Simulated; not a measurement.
**interstitial N in Si: molecular dynamics**

The plan is to see whether the interstitial stays in its void or moves on. The start is relaxed first. Runs: 40 steps of 1.5 fs under a Nosé-Hoover thermostat at 1500 K; 110 steps of 1 fs at constant energy, with velocities drawn for 2100 K. The host cell (diamond) has 16 atoms; the extra atom is the last.

Method: DFT PBE, plane waves, PAW, scalar-relativistic, collinear spin.

### Step 1. Starting point

The cell holds 17 atoms (NSi16): a = 7.679 Å, b = 7.679 Å, c = 7.679 Å, α = 60.00°, β = 60.00°, γ = 60.00°.

Coordinates:

```xyz
17
Lattice="0.0000 5.4300 5.4300 5.4300 0.0000 5.4300 5.4300 5.4300 0.0000" Properties=species:S:1:pos:R:3 pbc="T T T"
Si    0.0000    0.0000    0.0000
Si    1.3575    1.3575    1.3575
Si    2.7150    2.7150    0.0000
Si    4.0725    4.0725    1.3575
Si    2.7150    0.0000    2.7150
Si    4.0725    1.3575    4.0725
Si    5.4300    2.7150    2.7150
Si    6.7875    4.0725    4.0725
Si    0.0000    2.7150    2.7150
Si    1.3575    4.0725    4.0725
Si    2.7150    5.4300    2.7150
Si    4.0725    6.7875    4.0725
Si    2.7150    2.7150    5.4300
Si    4.0725    4.0725    6.7875
Si    5.4300    5.4300    5.4300
Si    6.7875    6.7875    6.7875
N     2.0480    4.7156    6.1026
```

### Step 2. Relaxing the start

Contents of input.yaml:

```yaml
accuracy: low
crystal:
  lattice:
    - [0.0, 5.43, 5.43]
    - [5.43, 0.0, 5.43]
    - [5.43, 5.43, 0.0]
  atoms:
    - { symbol: Si, position: [0.0, 0.0, 0.0] }
    - { symbol: Si, position: [0.125, 0.125, 0.125] }
    - { symbol: Si, position: [0.0, 0.0, 0.5] }
    - { symbol: Si, position: [0.125, 0.125, 0.625] }
    - { symbol: Si, position: [0.0, 0.5, 0.0] }
    - { symbol: Si, position: [0.125, 0.625, 0.125] }
    - { symbol: Si, position: [0.0, 0.5, 0.5] }
    - { symbol: Si, position: [0.125, 0.625, 0.625] }
    - { symbol: Si, position: [0.5, 0.0, 0.0] }
    - { symbol: Si, position: [0.625, 0.125, 0.125] }
    - { symbol: Si, position: [0.5, 0.0, 0.5] }
    - { symbol: Si, position: [0.625, 0.125, 0.625] }
    - { symbol: Si, position: [0.5, 0.5, 0.0] }
    - { symbol: Si, position: [0.625, 0.625, 0.125] }
    - { symbol: Si, position: [0.5, 0.5, 0.5] }
    - { symbol: Si, position: [0.625, 0.625, 0.625] }
    - { symbol: "N", position: [0.8075655, 0.3162947, 0.0608734], spin: 1.0 }
magnetization:
  spin_polarized: true
basis:
  ecutwfc: 420.0
kpoints:
  mp_grid: { grid: [2, 2, 2] }
hamiltonian:
  xc: pbe
  pseudopotentials: { kind: paw, paw: { folder: soft_1 } }
scf:
  occupations: { method: fermi_dirac, width: 0.05 }
  lower_state_search: "off"
relax:
  f_tol: 0.08
  max_steps: 25
  adjacent_minimum: "off"
```

Run with:

```bash
$ dft run input.yaml --threads 1 --pin off --max-ram 3072MiB --backend cpu --events-out ev --progress --plain --runs-dir out
```

The log of the run, cut to the lines that bear on the results:

```text
Warning: RAYON_NUM_THREADS=1 ignored (pool sized by the plan → 1); use --threads N
[...]
Pseudopotentials: kind: paw
Pseudopotential: Si, paw, valence charge 4, recommended cutoff 420 eV (normal), <dir>
Pseudopotential: N, paw, valence charge 5, recommended cutoff 420 eV (normal), <dir>
Functional definition: PBE
[...]
Crystal: 17 atoms, lattice volume = 320.206 Å³
Basis set: ecut = 420 eV, 6231 PW (Γ), exchange–correlation on 108×108×108 points (8 copies of the dense FFT grid, shifted against one another)
Bands: 52, of which v1, the nominal top of the filled ones, is band 35 counted from 1 (34 counted from 0)
Symmetry: 1 space group operations
Space group: P1 (ITA 1), of the structure as read, at distance tolerance 6.8e-5 Å
Magnetic group: BNS 1.1 (UNI 1), of the structure as read, at distance tolerance 6.8e-5 Å
k-points: 8
[...]
WARN: the starting moments were not kept: the SCF closed with an absolute magnetisation of 5.3e-4 μB, where they sum to 1 μB in size (1 site). That is at most 0.1 of that sum. Measured as dr2_m measures the in/out step, that magnetisation stands 6.4e-9 eV from none, at or under the [...]
relax step   1: F+E_penalty+E_count = -10552.69533443 eV  Δ(F+E_penalty+E_count) = +0.000e0 eV  max|allowed force component| = 4.493e-1 eV/Å  Δτ_max = 0.0000 Å  (13 SCF iters, dr2 threshold 1.00e-4 eV, accepted)
[...]
relax step   3: F+E_penalty+E_count = -10552.80443392 eV  Δ(F+E_penalty+E_count) = -3.125e-2 eV  max|allowed force component| = 3.704e-1 eV/Å  Δτ_max = 0.0373 Å  (8 SCF iters, accepted)
[...]
relax step   4: F+E_penalty+E_count = -10552.90504208 eV  Δ(F+E_penalty+E_count) = -1.006e-1 eV  max|allowed force component| = 8.129e-1 eV/Å  Δτ_max = 0.1418 Å  (7 SCF iters, dr2 threshold 3.60e-5 eV, accepted)
[...]
```

### Step 3. More of the same log: start relaxed

Output, continued:

```text
spin=Collinear: Kerker preconditioning applied to the charge; magnetization (m = ρ↑ − ρ↓) channel mixes plain (no charge-response kernel on spin).
the starting moments were not kept: the SCF closed with an absolute magnetisation of 2.0e-4 μB, where they sum to 1 μB in size (1 site). That is at most 0.1 of that sum. Measured as dr2_m measures the in/out step, that magnetisation stands 2.3e-9 eV from none, at or under the dr2_threshold of 1.0e-4 eV: it is no larger than a step whose dr2_m would equal this threshold.
relax step   5: F+E_penalty+E_count = -10553.26934228 eV  Δ(F+E_penalty+E_count) = -3.643e-1 eV  max|allowed force component| = 8.596e-1 eV/Å  Δτ_max = 0.2000 Å  (7 SCF iters, dr2 threshold 1.00e-4 eV, accepted)
preconditioner: auto → Kerker (q_TF=auto, 2.112 Å⁻¹)  [metal: Δε(μ)=0.006 eV  Ē_g=8.007 eV  σ=0.050 eV  W_gap=0.03  n_scr=58 (ndim 8)  ℏωp=17.0 eV  f_vac=0.000  D(μ)=3.93/eV (n_scr^D=14)]
spin=Collinear: Kerker preconditioning applied to the charge; magnetization (m = ρ↑ − ρ↓) channel mixes plain (no charge-response kernel on spin).
the starting moments were not kept: the SCF closed with an absolute magnetisation of 6.2e-4 μB, where they sum to 1 μB in size (1 site). That is at most 0.1 of that sum. Measured as dr2_m measures the in/out step, that magnetisation stands 2.4e-8 eV from none, at or under the dr2_threshold of 1.0e-4 eV: it is no larger than a step whose dr2_m would equal this threshold.
relax step   6: F+E_penalty+E_count = -10553.52018636 eV  Δ(F+E_penalty+E_count) = -2.508e-1 eV  max|allowed force component| = 2.454e0 eV/Å  Δτ_max = 0.1944 Å  (7 SCF iters, dr2 threshold 1.00e-4 eV, accepted)
preconditioner: auto → Kerker (q_TF=auto, 2.112 Å⁻¹)  [metal: Δε(μ)=0.025 eV  Ē_g=8.319 eV  σ=0.050 eV  W_gap=0.12  n_scr=58 (ndim 8)  ℏωp=17.2 eV  f_vac=0.000  D(μ)=5.81/eV (n_scr^D=26)]
spin=Collinear: Kerker preconditioning applied to the charge; magnetization (m = ρ↑ − ρ↓) channel mixes plain (no charge-response kernel on spin).
the starting moments were not kept: the SCF closed with an absolute magnetisation of 2.4e-3 μB, where they sum to 1 μB in size (1 site). That is at most 0.1 of that sum. Measured as dr2_m measures the in/out step, that magnetisation stands 3.2e-7 eV from none, at or under the dr2_threshold of 1.0e-4 eV: it is no larger than a step whose dr2_m would equal this threshold.
relax step   7: F+E_penalty+E_count = -10553.82442907 eV  Δ(F+E_penalty+E_count) = -3.042e-1 eV  max|allowed force component| = 5.772e-1 eV/Å  Δτ_max = 0.2000 Å  (6 SCF iters, dr2 threshold 1.00e-4 eV, accepted)
preconditioner: auto → Kerker (q_TF=auto, 2.112 Å⁻¹)  [metal: Δε(μ)=0.006 eV  Ē_g=8.334 eV  σ=0.050 eV  W_gap=0.03  n_scr=58 (ndim 8)  ℏωp=17.2 eV  f_vac=0.000  D(μ)=5.50/eV (n_scr^D=26)]
spin=Collinear: Kerker preconditioning applied to the charge; magnetization (m = ρ↑ − ρ↓) channel mixes plain (no charge-response kernel on spin).
the starting moments were not kept: the SCF closed with an absolute magnetisation of 2.4e-3 μB, where they sum to 1 μB in size (1 site). That is at most 0.1 of that sum. Measured as dr2_m measures the in/out step, that magnetisation stands 3.4e-7 eV from none, at or under the dr2_threshold of 2.1e-5 eV: it is no larger than a step whose dr2_m would equal this threshold.
relax step   8: F+E_penalty+E_count = -10553.96419557 eV  Δ(F+E_penalty+E_count) = -1.398e-1 eV  max|allowed force component| = 3.744e-1 eV/Å  Δτ_max = 0.2000 Å  (7 SCF iters, dr2 threshold 2.08e-5 eV, accepted)
preconditioner: auto → Kerker (q_TF=auto, 2.112 Å⁻¹)  [metal: Δε(μ)=0.010 eV  Ē_g=8.346 eV  σ=0.050 eV  W_gap=0.05  n_scr=58 (ndim 8)  ℏωp=17.2 eV  f_vac=0.000  D(μ)=3.79/eV (n_scr^D=14)]
spin=Collinear: Kerker preconditioning applied to the charge; magnetization (m = ρ↑ − ρ↓) channel mixes plain (no charge-response kernel on spin).
the starting moments were not kept: the SCF closed with an absolute magnetisation of 3.1e-4 μB, where they sum to 1 μB in size (1 site). That is at most 0.1 of that sum. Measured as dr2_m measures the in/out step, that magnetisation stands 5.3e-9 eV from none, at or under the dr2_threshold of 8.8e-6 eV: it is no larger than a step whose dr2_m would equal this threshold.
relax step   9: F+E_penalty+E_count = -10554.04373597 eV  Δ(F+E_penalty+E_count) = -7.954e-2 eV  max|allowed force component| = 2.465e-1 eV/Å  Δτ_max = 0.2000 Å  (7 SCF iters, dr2 threshold 8.76e-6 eV, accepted)
preconditioner: auto → Kerker (q_TF=auto, 2.112 Å⁻¹)  [metal: Δε(μ)=0.030 eV  Ē_g=8.317 eV  σ=0.050 eV  W_gap=0.15  n_scr=58 (ndim 8)  ℏωp=17.2 eV  f_vac=0.000  D(μ)=3.48/eV (n_scr^D=14)]
spin=Collinear: Kerker preconditioning applied to the charge; magnetization (m = ρ↑ − ρ↓) channel mixes plain (no charge-response kernel on spin).
the starting moments were not kept: the SCF closed with an absolute magnetisation of 1.2e-3 μB, where they sum to 1 μB in size (1 site). That is at most 0.1 of that sum. Measured as dr2_m measures the in/out step, that magnetisation stands 9.9e-8 eV from none, at or under the dr2_threshold of 2.6e-5 eV: it is no larger than a step whose dr2_m would equal this threshold.
relax step  10: F+E_penalty+E_count = -10554.08723903 eV  Δ(F+E_penalty+E_count) = -4.350e-2 eV  max|allowed force component| = 2.507e-1 eV/Å  Δτ_max = 0.1956 Å  (7 SCF iters, dr2 threshold 2.56e-5 eV, accepted)
preconditioner: auto → Kerker (q_TF=auto, 2.112 Å⁻¹)  [metal: Δε(μ)=0.091 eV  Ē_g=8.316 eV  σ=0.050 eV  W_gap=0.42  n_scr=58 (ndim 8)  ℏωp=17.2 eV  f_vac=0.000  D(μ)=3.51/eV (n_scr^D=14)]
spin=Collinear: Kerker preconditioning applied to the charge; magnetization (m = ρ↑ − ρ↓) channel mixes plain (no charge-response kernel on spin).
the starting moments were not kept: the SCF closed with an absolute magnetisation of 3.0e-4 μB, where they sum to 1 μB in size (1 site). That is at most 0.1 of that sum. Measured as dr2_m measures the in/out step, that magnetisation stands 5.4e-9 eV from none, at or under the dr2_threshold of 2.7e-5 eV: it is no larger than a step whose dr2_m would equal this threshold.
relax step  11: F+E_penalty+E_count = -10554.11686703 eV  Δ(F+E_penalty+E_count) = -2.963e-2 eV  max|allowed force component| = 2.109e-1 eV/Å  Δτ_max = 0.0898 Å  (6 SCF iters, dr2 threshold 2.72e-5 eV, accepted)
preconditioner: auto → Kerker (q_TF=auto, 2.112 Å⁻¹)  [metal: Δε(μ)=0.167 eV  Ē_g=8.310 eV  σ=0.050 eV  W_gap=0.47  n_scr=58 (ndim 8)  ℏωp=17.2 eV  f_vac=0.000  D(μ)=3.33/eV (n_scr^D=14)]
spin=Collinear: Kerker preconditioning applied to the charge; magnetization (m = ρ↑ − ρ↓) channel mixes plain (no charge-response kernel on spin).
the starting moments were not kept: the SCF closed with an absolute magnetisation of 2.1e-4 μB, where they sum to 1 μB in size (1 site). That is at most 0.1 of that sum. Measured as dr2_m measures the in/out step, that magnetisation stands 2.6e-9 eV from none, at or under the dr2_threshold of 3.1e-5 eV: it is no larger than a step whose dr2_m would equal this threshold.
relax step  12: F+E_penalty+E_count = -10554.15058227 eV  Δ(F+E_penalty+E_count) = -3.372e-2 eV  max|allowed force component| = 3.198e-1 eV/Å  Δτ_max = 0.0947 Å  (7 SCF iters, dr2 threshold 3.15e-5 eV, accepted)
preconditioner: auto → Kerker (q_TF=auto, 2.112 Å⁻¹)  [metal: Δε(μ)=0.038 eV  Ē_g=8.321 eV  σ=0.050 eV  W_gap=0.19  n_scr=58 (ndim 8)  ℏωp=17.2 eV  f_vac=0.000  D(μ)=3.21/eV (n_scr^D=14)]
spin=Collinear: Kerker preconditioning applied to the charge; magnetization (m = ρ↑ − ρ↓) channel mixes plain (no charge-response kernel on spin).
the starting moments were not kept: the SCF closed with an absolute magnetisation of 5.9e-4 μB, where they sum to 1 μB in size (1 site). That is at most 0.1 of that sum. Measured as dr2_m measures the in/out step, that magnetisation stands 1.4e-8 eV from none, at or under the dr2_threshold of 7.2e-5 eV: it is no larger than a step whose dr2_m would equal this threshold.
relax step  13: F+E_penalty+E_count = -10554.14459126 eV  Δ(F+E_penalty+E_count) = +5.991e-3 eV  max|allowed force component| = 3.604e-1 eV/Å  Δτ_max = 0.1248 Å  (6 SCF iters, dr2 threshold 7.24e-5 eV, rejected (line search))
preconditioner: auto → Kerker (q_TF=auto, 2.112 Å⁻¹)  [metal: Δε(μ)=0.006 eV  Ē_g=8.318 eV  σ=0.050 eV  W_gap=0.03  n_scr=58 (ndim 8)  ℏωp=17.2 eV  f_vac=0.000  D(μ)=3.23/eV (n_scr^D=14)]
spin=Collinear: Kerker preconditioning applied to the charge; magnetization (m = ρ↑ − ρ↓) channel mixes plain (no charge-response kernel on spin).
the starting moments were not kept: the SCF closed with an absolute magnetisation of 7.1e-5 μB, where they sum to 1 μB in size (1 site). That is at most 0.1 of that sum. Measured as dr2_m measures the in/out step, that magnetisation stands 3.1e-10 eV from none, at or under the dr2_threshold of 1.0e-7 eV: it is no larger than a step whose dr2_m would equal this threshold.
relax step  14: F+E_penalty+E_count = -10554.16169380 eV  Δ(F+E_penalty+E_count) = -1.111e-2 eV  max|allowed force component| = 4.962e-2 eV/Å  Δτ_max = 0.0606 Å  (9 SCF iters, accepted)
Magnetization: 0.0001 μB (34.5000 up, 34.5000 down)
Absolute magnetization: 0.0001 μB (∫|ρ↑−ρ↓|, with the PAW one-centre terms)
Spin contamination: 0.0000 ħ² per cell (⟨S²⟩ above its minimum at these occupations)
Per-site moments (μB) at R_I (Å): [(9.438537670713554e-8, 0.9509101866168354), (2.069170562007575e-7, 0.9681396045778361), (1.68632441082446e-7, 0.9668887248976892), (1.1610305692911217e-7, 0.9666129098602052), (1.1789770296031964e-6, 0.9564545639733754), (1.0134819100357346e-6, 0.9372017162931187), (-5.629623575768196e-8, 0.9657045839084771), (6.568623710149371e-8, 0.9668887248976892), (2.5929308328248926e-6, 0.9684440152708936), (4.1050542134259703e-7, 0.7565983398055223), (6.851140803506188e-7, 0.9613613573942258), (-1.4742294981707258e-7, 0.9680430577283622), (3.396305816245903e-6, 0.7127309168602963), (1.6304472354547373e-6, 0.7315645669173002), (3.790341095891831e-7, 0.9497608912455824), (6.531390335178469e-7, 0.9511265482777356), (3.4676025069060767e-6, 0.7127309168602963)]
Free energy (F): -10554.161694 eV
[...]
Harris-Foulkes:  -10554.161694 eV  (|F-HF|=3.64e-10)
Internal energy: -10554.137578 eV  (E = F + TS)
E sigma→0 (E₀):  -10554.149636 eV
Entropy (-TS):   -0.024116 eV (-1.419 meV/atom)
Fermi energy:    6.666521 eV
--- Per-component energies (eV) ---
  E_band       = 77.828864
  E_kinetic    = 788.981798
  E_local      = -751.250489  (includes V_loc(G=0)·N_el)
  E_nonlocal   = 399.665852
  E_hartree    = 264.013585
  E_xc         = -964.146733
  E_vxc        = -841.223800  (∫ρ·V_xc dr)
  E_paw        = -8313.809821  (= ΣΔE_a)
  E_vpaw       = -46.373310  (= ΣTr[D̂ρ^β])
  E_aug_tail   = 0.001464  (compensation charges beyond the density's cutoff)
  E_ewald      = -1977.593234
  E_smearing   = -0.024116  (= −TS)
  E_closure    = 0.000000  (closes the sum)
  Σ components = -10554.161694   (vs F -10554.161694, Δ=0.00e0)
--- Forces (eV/Å), atoms counted from 1 ---
  atom   1  Si     0.01496812    -0.00860506    -0.00178060
  atom   2  Si    -0.02588863     0.00192951    -0.00689633
  atom   3  Si     0.00644827    -0.01185437     0.02269643
  atom   4  Si    -0.00050742     0.01599590    -0.01332900
  atom   5  Si     0.00053645     0.02430583     0.00288082
  atom   6  Si     0.00191080    -0.00704636     0.00517149
  atom   7  Si    -0.01536194    -0.00905677    -0.00290359
  atom   8  Si     0.00212087     0.00853897     0.00419397
  atom   9  Si     0.03220153    -0.00494404     0.00703293
  atom  10  Si    -0.02668388    -0.00192162    -0.01826006
  atom  11  Si    -0.00762267    -0.02528959     0.00920396
  atom  12  Si    -0.00718549     0.01192595    -0.01152965
  atom  13  Si    -0.04409709     0.00752269    -0.04962332
  atom  14  Si     0.00023959    -0.00811790     0.02425504
  atom  15  Si     0.00238229     0.00438282    -0.00424992
  atom  16  Si     0.02419335     0.00442328    -0.01598627
  atom  17  N      0.04234990    -0.00219808     0.04911588
  max |Σ_I F_I| component: 8.85e-6 eV/Å
--- Relaxed structure (14 steps of the walk, 13 accepted, 0 SCFs on fresh bases) ---
  F+E_penalty+E_count = -10554.16169380 eV   max|allowed force component| = 4.962e-2 eV/Å
  atoms:
    - { symbol: Si, position: [0.028675539093482923, -0.004827985182211199, 0.00450516389937722] }
    - { symbol: Si, position: [0.1642293656953917, 0.11051510198174093, 0.12915833700998755] }
    - { symbol: Si, position: [0.01335451996858424, -0.0071069350237299815, 0.5031980300612408] }
    - { symbol: Si, position: [0.12943719535487255, 0.12253498499705776, 0.6317550472493833] }
    - { symbol: Si, position: [0.03157391952146629, 0.4847418619116298, 0.008957143590634375] }
    - { symbol: Si, position: [0.10747627542235916, 0.630438409393667, 0.1549830649462564] }
    - { symbol: Si, position: [-0.015277118471745704, 0.49570215728807276, 0.5281771307584088] }
    - { symbol: Si, position: [0.1281638993230707, 0.6192090502420403, 0.6349526801496232] }
    - { symbol: Si, position: [0.5400214788654476, -0.026109842006035333, 0.009123919087748844] }
    - { symbol: Si, position: [0.6580717392014346, 0.13832410309751714, 0.12721511816414338] }
    - { symbol: Si, position: [0.5031948477186419, 0.01358675265082493, 0.4977050558953075] }
    - { symbol: Si, position: [0.6379825217480966, 0.11465476867947805, 0.635759457683503] }
    - { symbol: Si, position: [0.4479012990842296, 0.5024519942922063, -0.0518293864472103] }
    - { symbol: Si, position: [0.6636894196415573, 0.5792714788530837, 0.12688154877920488] }
    - { symbol: Si, position: [0.5020217646829566, 0.4873804783955757, 0.491431796608025] }
    - { symbol: Si, position: [0.6142950060491119, 0.6450749227124364, 0.5880655714656772] }
    - { symbol: N, position: [0.6527538271010422, 0.41045339771664624, 0.04083372109868999] }
```

Run time: 3.4 min. Hardware: 1 thread of Arm Neoverse V1, shared host; peak memory 0.66 GiB.

Relaxation path:

```tsv
step	energy from step 1 (eV/cell)	largest force component (eV/Å)
1	0.0000	0.4493
2	-0.0779	0.2301
3	-0.1091	0.3704
4	-0.2097	0.8129
5	-0.5740	0.8596
6	-0.8249	2.4539
7	-1.1291	0.5772
8	-1.2689	0.3744
9	-1.3484	0.2465
10	-1.3919	0.2507
11	-1.4215	0.2109
12	-1.4552	0.3198
13x	-1.4493	0.3604
14	-1.4664	0.0496
```

Step 1 is the start. 1 step was tried and not accepted (marked x).

Largest move: N17, 1.08 Å.

### Step 4. Run 1

40 steps of 1.5 fs under a Nosé-Hoover thermostat at 1500 K, from the relaxed start.

Contents of input.yaml:

```yaml
accuracy: low
crystal:
  lattice:
    - [0.0, 5.43, 5.43]
    - [5.43, 0.0, 5.43]
    - [5.43, 5.43, 0.0]
  atoms:
    - { symbol: Si, position: [0.02867554, -0.00482799, 0.00450516] }
    - { symbol: Si, position: [0.16422937, 0.1105151, 0.12915834] }
    - { symbol: Si, position: [0.01335452, -0.00710694, 0.50319803] }
    - { symbol: Si, position: [0.1294372, 0.12253498, 0.63175505] }
    - { symbol: Si, position: [0.03157392, 0.48474186, 0.00895714] }
    - { symbol: Si, position: [0.10747628, 0.63043841, 0.15498306] }
    - { symbol: Si, position: [-0.01527712, 0.49570216, 0.52817713] }
    - { symbol: Si, position: [0.1281639, 0.61920905, 0.63495268] }
    - { symbol: Si, position: [0.54002148, -0.02610984, 0.00912392] }
    - { symbol: Si, position: [0.65807174, 0.1383241, 0.12721512] }
    - { symbol: Si, position: [0.50319485, 0.01358675, 0.49770506] }
    - { symbol: Si, position: [0.63798252, 0.11465477, 0.63575946] }
    - { symbol: Si, position: [0.4479013, 0.50245199, -0.05182939] }
    - { symbol: Si, position: [0.66368942, 0.57927148, 0.12688155] }
    - { symbol: Si, position: [0.50202176, 0.48738048, 0.4914318] }
    - { symbol: Si, position: [0.61429501, 0.64507492, 0.58806557] }
    - { symbol: "N", position: [0.65275383, 0.4104534, 0.04083372] }
magnetization:
  spin_polarized: true
basis:
  ecutwfc: 420.0
kpoints:
  mp_grid: { grid: [2, 2, 2] }
hamiltonian:
  xc: pbe
  pseudopotentials: { kind: paw, paw: { folder: soft_1 } }
scf:
  occupations: { method: fermi_dirac, width: 0.002 }
  lower_state_search: "off"
  max_iter: 57
md:
  timestep: 1.5
  n_steps: 40
  ensemble: nvt_nose_hoover
  temperature: 1500.0
  initial_velocities: maxwell_boltzmann
  seed: 318698
  nose_hoover: { tau: 100.0, chain_length: 5 }
```

Run with:

```bash
$ dft run input.yaml --threads 1 --pin off --max-ram 3072MiB --backend cpu --events-out ev --progress --plain --runs-dir out
```

The log of the run, cut to the lines that bear on the results:

```text
Warning: md: disabling space-group detection — thermal motion breaks the input geometry's symmetry, so no spatial operation reduces the k-mesh or symmetrises the density; time reversal is kept, so that k and −k are solved as one point where they differ and the mesh holds both, and exact [...]
Warning: RAYON_NUM_THREADS=1 ignored (pool sized by the plan → 1); use --threads N
[...]
[... 4 set-up lines as earlier in the session ...]
[...]
md step     8: t =    12.00 fs  T =   890.2 K  F+E_penalty+E_count = -10552.87870237 eV  E_kin = 1.841049 eV  conserved = -10551.04053307 eV  (7 SCF iters)
[...]
md step     9: t =    13.50 fs  T =   822.1 K  F+E_penalty+E_count = -10552.73662326 eV  E_kin = 1.700196 eV  conserved = -10551.04054082 eV  (7 SCF iters)
[...]
md step    10: t =    15.00 fs  T =   770.5 K  F+E_penalty+E_count = -10552.62873029 eV  E_kin = 1.593541 eV  conserved = -10551.04078783 eV  (6 SCF iters)
[...]
spin=Collinear: Resta preconditioning applied to the charge; magnetization (m = ρ↑ − ρ↓) channel mixes plain (no charge-response kernel on spin).
```

[end of part 1 of 3]
